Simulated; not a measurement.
# NbAs (CsCl type): how the settings move a single-point run

Question: which choices in the input matter for NbAs (CsCl type)?

Computed with an electronic-structure code (reference: DFT, PBEsol, all-electron PAW with datasets made for the crystal, scalar-relativistic, unless a step's input says otherwise).

### 1 The structure to begin with

It takes space group Pm-3m (No. 221, cubic). Conventional cell: a = 2.344 Å, b = 2.344 Å, c = 2.344 Å, α = 90.00°, β = 90.00°, γ = 90.00°. Nb (site symmetry m-3m) is surrounded by 8 As at 2.03 Å. As (site symmetry m-3m) has 8 Nb at 2.03 Å in its first shell of neighbours.

As a file:

```
CELL_PARAMETERS angstrom
2.34361 0.00000 0.00000
0.00000 2.34361 0.00000
0.00000 0.00000 2.34361
ATOMIC_POSITIONS crystal
Nb 0.00000 0.00000 0.00000
As 0.50000 0.50000 0.50000
```

### 2 Reference

input.yaml

```yaml
crystal:
  lattice:
    - [2.3436120367, 0.0, 0.0]
    - [0.0, 2.3436120367, 0.0]
    - [0.0, 0.0, 2.3436120367]
  atoms:
    - { symbol: Nb, position: [0.0, 0.0, 0.0] }
    - { symbol: As, position: [0.5, 0.5, 0.5] }
kpoints:
  mp_grid: { grid: [13, 13, 13] }
scf:
  occupations: { method: fermi_dirac, width: 0.1 }
hamiltonian:
  xc: pbesol
  pseudopotentials: { kind: all_electron, datasets: crystal }
output:
  forces: true
  stress: true
  eigenvalues: true
```

Started as:

```bash
dft run input.yaml --threads 1 --pin off --max-ram 2048MiB --backend cpu --events-out ev --progress --plain --runs-dir out
```

The main lines of its log:

```text
[...]
Basis set: ecut = 540 eV, 365 PW (Γ), exchange–correlation on 36×36×36 points (8 copies of the dense FFT grid, shifted against one another)
[...]
k-points: 84 of 2197
[...]
SCF iter   1: F=—  HF=-165339.984224 eV  |F-HF|=—  |Δ(HF+E_count)|=         —  Δρ=6.42e-2  dr2=2.17e-1  ethr=7.57e-4  ⟨swp⟩=4.0  Hψ=9765  notcnv=0
preconditioner: auto → none  [metal: Δε(μ)=0.056 eV  Ē_g=36.040 eV  σ=0.100 eV  W_gap=0.14  n_scr=6 (ndim 8)  ℏωp=52.8 eV  f_vac=0.000  D(μ)=0.81/eV (n_scr^D=6)  sad-step TF]
SCF iter   2: F=—  HF=-165339.914172 eV  |F-HF|=—  |Δ(HF+E_count)|=   7.01e-2  Δρ=4.65e-2  dr2=1.28e-1  ethr=7.57e-4  ⟨swp⟩=2.4  Hψ=3397  notcnv=0  defer=1
[...]
SCF iter   8: F=—  HF=-165339.821818 eV  |F-HF|=—  |Δ(HF+E_count)|=   1.31e-7  Δρ=1.65e-5  dr2=1.02e-8  ethr=1.31e-9  ⟨swp⟩=3.0  Hψ=3419  notcnv=0
SCF iter   9: F=-165339.821818 eV  HF=-165339.821818 eV  |F-HF|=4.07e-10  |Δ(HF+E_count)|=   1.15e-8  Δρ=1.10e-6  dr2=7.94e-11  ethr=3.65e-11  ⟨swp⟩=3.0  Hψ=3720  notcnv=0
[...]
SCF converged after 9 iterations
Free energy (F): -165339.821817 eV
[...]
E sigma→0 (E₀):  -165339.808816 eV
[...]
Fermi energy:    51.951196 eV
[...]
  P = ⅓ Tr σ = 1120.2299 GPa (11202.299 kbar)
[...]
```

It took 14 s on 1 thread of Arm Neoverse V2, shared host; peak memory 0.68 GiB.

### 3 Variant: mp_grid.grid [20, 20, 20], dispersion d3bj

input.yaml: that of step 2 with these lines changed.

```diff
@@ -9,3 +9,3 @@
 kpoints:
-  mp_grid: { grid: [13, 13, 13] }
+  mp_grid: { grid: [20, 20, 20] }
 scf:
@@ -15,2 +15,3 @@
   pseudopotentials: { kind: all_electron, datasets: crystal }
+  dispersion: d3bj
 output:
```

Started as:

```bash
dft run input.yaml --threads 1 --pin off --max-ram 2048MiB --backend cpu --events-out ev --progress --plain --runs-dir out
```

What it wrote:

```text
hamiltonian.pseudopotentials.datasets: crystal makes datasets for this crystal and solves the spheres of its atoms anew in each pass: cutoff 540.0 eV, the density's 2160.0 eV; for an error of 0.50 meV an atom under PBE, 1.0 meV for the cell; an energy difference from a run of another recipe may be off by several times the error for the cell, under r2SCAN by more, where some 0.1 meV an atom stays at smaller errors; As in spheres of 1.037 Å, 15 of its electrons in bands, 8 on its site; Nb in spheres of 0.984 Å, 13 of its electrons in bands; only band paths and densities of states list, in semicore columns, the levels of the semicore shells that are solved separately: 3s of As, 3p of As
band count auto-derived: 20 (N_el = 28.0; filled up to band 14; 18 by the electrons, moments and atoms)
Engine: dft
Pseudopotentials: kind: all_electron
Pseudopotential: Nb, paw, valence charge 13, recommended cutoff 540 eV (normal), Koelling and Harmon's equation, gaussian nucleus
Pseudopotential: As, paw, valence charge 23, recommended cutoff 540 eV (normal), Koelling and Harmon's equation, gaussian nucleus
Functional definition: PBEsol
  exchange = pbesol_x
  correlation = pbesol_c
Crystal: 2 atoms, lattice volume = 12.872 Å³
Basis set: ecut = 540 eV, 365 PW (Γ), exchange–correlation on 36×36×36 points (8 copies of the dense FFT grid, shifted against one another)
Bands: 20, of which v1, the nominal top of the filled ones, is band 14 counted from 1 (13 counted from 0)
Symmetry: 48 space group operations
Space group: Pm-3m (ITA 221), of the structure as read, at distance tolerance 2.3e-5 Å
k-points: 286 of 8000
Non-local potential: Nb, projectors of the file, l = 0: 2, l = 1: 2, l = 2: 1
Non-local potential: As, projectors of the file, l = 0: 1, l = 1: 1, l = 2: 2
PAW form: soft (Blöchl's): semilocal exchange-correlation on the pseudo side does not see the compensation charge
PAW one-centre angular grid: Nb, 590 points (default); XC on its mesh's 1777 points in the sphere
PAW one-centre angular grid: As, 590 points (default); XC on its mesh's 1815 points in the sphere
Initial density: superposition of atomic densities (neutral atoms: chi_scale 0, normalization atom)
Initial wavefunctions: pseudopotential atomic-orbital guess
Functional: x = pbesol(κ = 0.804, μ = 0.12345679012345678), c = pbesol(β = 0.046)
iter 1 solved again at ethr=7.64e-4 eV; its pass at ethr=1.00e-1 eV (dr2=2.14e-1 eV) is discarded
SCF iter   1: F=—  HF=-165343.305606 eV  |F-HF|=—  |Δ(HF+E_count)|=         —  Δρ=6.43e-2  dr2=2.17e-1  ethr=7.64e-4  ⟨swp⟩=4.0  Hψ=33195  notcnv=0
preconditioner: auto → none  [metal: Δε(μ)=0.009 eV  Ē_g=36.037 eV  σ=0.100 eV  W_gap=0.02  n_scr=6 (ndim 8)  ℏωp=52.8 eV  f_vac=0.000  D(μ)=0.85/eV (n_scr^D=6)  sad-step TF]
SCF iter   2: F=—  HF=-165343.234185 eV  |F-HF|=—  |Δ(HF+E_count)|=   7.14e-2  Δρ=4.64e-2  dr2=1.28e-1  ethr=7.64e-4  ⟨swp⟩=2.5  Hψ=11585  notcnv=0  defer=8
SCF iter   3: F=—  HF=-165343.171937 eV  |F-HF|=—  |Δ(HF+E_count)|=   6.22e-2  Δρ=1.26e-2  dr2=2.39e-2  ethr=4.57e-4  ⟨swp⟩=3.0  Hψ=14390  notcnv=0  defer=2
iter 4 solved again at ethr=6.05e-6 eV; its pass at ethr=8.55e-5 eV (dr2=1.69e-3 eV) is discarded
SCF iter   4: F=—  HF=-165343.142748 eV  |F-HF|=—  |Δ(HF+E_count)|=   2.92e-2  Δρ=4.22e-3  dr2=1.74e-3  ethr=6.05e-6  ⟨swp⟩=2.0  Hψ=26468  notcnv=0  defer=2
SCF iter   5: F=—  HF=-165343.141527 eV  |F-HF|=—  |Δ(HF+E_count)|=   1.22e-3  Δρ=2.63e-3  dr2=7.58e-4  ethr=6.05e-6  ⟨swp⟩=3.0  Hψ=13254  notcnv=0
SCF iter   6: F=—  HF=-165343.142323 eV  |F-HF|=—  |Δ(HF+E_count)|=   7.97e-4  Δρ=3.65e-4  dr2=3.32e-6  ethr=2.71e-6  ⟨swp⟩=3.0  Hψ=13137  notcnv=0
SCF iter   7: F=—  HF=-165343.142324 eV  |F-HF|=—  |Δ(HF+E_count)|=   5.04e-7  Δρ=1.29e-4  dr2=4.44e-7  ethr=1.19e-8  ⟨swp⟩=3.0  Hψ=13584  notcnv=0
SCF iter   8: F=—  HF=-165343.142323 eV  |F-HF|=—  |Δ(HF+E_count)|=   9.81e-8  Δρ=1.68e-5  dr2=9.80e-9  ethr=1.59e-9  ⟨swp⟩=3.0  Hψ=11470  notcnv=0
SCF iter   9: F=-165343.142323 eV  HF=-165343.142323 eV  |F-HF|=2.33e-10  |Δ(HF+E_count)|=   1.17e-8  Δρ=1.32e-6  dr2=8.38e-11  ethr=3.50e-11  ⟨swp⟩=3.0  Hψ=12596  notcnv=0
SCF 1 converged in 9 iterations: F = -165343.142322 eV  dr2 = 8.38e-11
  Residual-converged pass: ⟨swp⟩=2.0  Hψ=6860  notcnv=0  max |occ|·‖R‖ = 5.3e-6 eV (tolerance 5.3e-6 eV)  dr2=7.88e-11  dr2_onsite=8.92e-10  max |Δocc| = 2.3e-11
SCF converged after 9 iterations
Free energy (F): -165343.142322 eV
Harris-Foulkes:  -165343.142322 eV  (|F-HF|=2.33e-10)
Internal energy: -165343.114987 eV  (E = F + TS)
E sigma→0 (E₀):  -165343.128655 eV
Entropy (-TS):   -0.027335 eV (-13.668 meV/atom)
Past the cutoff: the bands carry plane waves up to 1.75 times it, of which those up to 1.5 times it add -0.000375 eV an atom, each by itself; the spheres take 0.000190 eV an atom off the energy for waves past 1.75 times it
By the cutoff:   a pressure is off by up to 0.012 GPa (1.2 times the spheres' own share and the shells' term, over an atom's volume, and 0.004 GPa: a bound that held against runs at twice the plane waves)
Past the cutoffs: a stress includes 0.0106 GPa for waves and charges beyond them, in addition to the slope of what the spheres take
In the spheres:  the bands' charges fall short by 7.8e-7 e at most (sound up to 1e-3), those of shells solved beside the bands by 5.5e-9 e (sound up to 5e-4)
Fermi energy:    51.923251 eV
--- Per-component energies (eV) ---
  The terms above E_closure are by the made datasets' own strengths, without shells solved beside the bands.
--- Forces (eV/Å), atoms counted from 1 ---
  atom   1  Nb    -0.00000000     0.00000000     0.00000000
  atom   2  As     0.00000000    -0.00000000     0.00000000
  max |Σ_I F_I| component: 1.47e-29 eV/Å
--- Stress (GPa, compression-positive) ---
     1078.388318      -0.000000       0.000000
       -0.000000    1078.388318       0.000000
        0.000000       0.000000    1078.388318
  P = ⅓ Tr σ = 1078.3883 GPa (10783.883 kbar)
  It holds what live shells' own plane waves past their cutoff add
--- Band table (eV; the first three rows and the last of 286) ---
  k-point 0: bands = ["-5.4194", "12.3884", "12.3884", "12.8350", "12.8350", "12.8350", "20.7587", "20.7587", "20.7587", "32.4994", "41.5309", "41.5309", "55.9836", "55.9836", "55.9836", "56.3377", "56.3377", "56.3377"]
  k-point 1: bands = ["-5.3921", "12.3902", "12.3941", "12.8231", "12.8231", "12.8357", "20.5350", "20.7926", "20.7926", "32.6828", "41.5670", "41.7007", "54.5169", "54.5169", "55.9983", "56.0984", "57.7558", "57.7558"]
  k-point 2: bands = ["-5.3122", "12.3956", "12.4092", "12.7889", "12.7889", "12.8379", "19.9279", "20.8914", "20.8914", "33.1740", "41.6737", "42.1848", "52.9012", "52.9012", "55.4861", "56.0415", "59.2308", "59.2308"]
  k-point 285: bands = ["-2.0434", "11.4844", "11.4844", "11.4844", "13.1562", "13.1562", "18.8799", "18.8799", "18.8799", "35.6380", "35.6380", "35.6380", "43.3838", "62.9280", "62.9280", "65.4124", "65.4124", "65.4124"]
```

It took 85 s on 1 thread of Arm Neoverse V2, shared host; peak memory 0.94 GiB.

The energy moves by -1.66 eV/atom, nearly all of it the dispersion term itself (-1.66 eV/atom); that offset belongs to the model and is no gain or loss of stability; the pressure goes from 1120.2 to 1078.4 GPa.

### 4 The same system, input altered

input.yaml: that of step 2 with these lines changed.

```diff
@@ -9,5 +9,6 @@
 kpoints:
-  mp_grid: { grid: [13, 13, 13] }
+  mp_grid: { grid: [13, 13, 13], shift: [0.5, 0.5, 0.5] }
 scf:
   occupations: { method: fermi_dirac, width: 0.1 }
+  algorithm: direct_min
 hamiltonian:
```

Started as:

```bash
dft run input.yaml --threads 1 --pin off --max-ram 2048MiB --backend cpu --events-out ev --progress --plain --runs-dir out
```

What it wrote:

```text
Error: hamiltonian.pseudopotentials.datasets: crystal, beside a feature not held to (scf.algorithm: direct_min / scf.convergence.dm_fallback; scf.algorithm: direct_min) — the datasets of this kind: all_electron run are made for its crystal, and no such run has been held to what stands beside, or a reason given rules it out; change each as told or leave it out, or set another kind (and leave the keys of all_electron out)
```

It took 1 s on 1 thread of Arm Neoverse V2, shared host; peak memory 0.25 GiB.

### 5 Reading the log

Nothing was computed: the input was turned down at the start. It says: «hamiltonian.pseudopotentials.datasets: crystal, beside a feature not held to (scf.algorithm: direct_min / scf.convergence.dm_fallback; scf.algorithm: direct_min) ...»

### 6 Comparison

| run | ending | energy change | pressure (GPa) | gap (eV) | force (eV/Å) | cycles | time |
| --- | --- | --- | --- | --- | --- | --- | --- |
| reference | converged | 0 | 1120.2 | 0.00 | 0.00 | 9 | 14 s |
| 1: mp_grid.grid [20, 20, 20], dispersion d3bj | converged | -1.66 eV/atom (dispersion and other settings together) | 1078.4 | 0.00 | 0.00 | 9 | 85 s |
| 2: mp_grid.shift [0.5, 0.5, 0.5], scf.algorithm direct_min | refused | - | - | - | - | - | 1 s |

Residual by cycle in the longest SCF loop of each run; runs are numbered as in the table. The quantity is the density residual dr2, in eV.

| cycle | reference | run 1 |
| --- | --- | --- |
| 1 | 0.217 | 0.217 |
| 2 | 0.128 | 0.128 |
| 3 | 0.0194 | 0.0239 |
| 4 | 0.00149 | 0.00174 |
| 5 | 6.1e-4 | 7.6e-4 |
| 6 | 2.2e-6 | 3.3e-6 |
| 7 | 3.7e-7 | 4.4e-7 |
| 8 | 1.0e-8 | 9.8e-9 |
| 9 | 7.9e-11 | 8.4e-11 |

**Reading.** The structure is not at rest: the sound run finds 1120 GPa, so these are no properties of the relaxed crystal.  1 of the 2 altered inputs did not end normally.
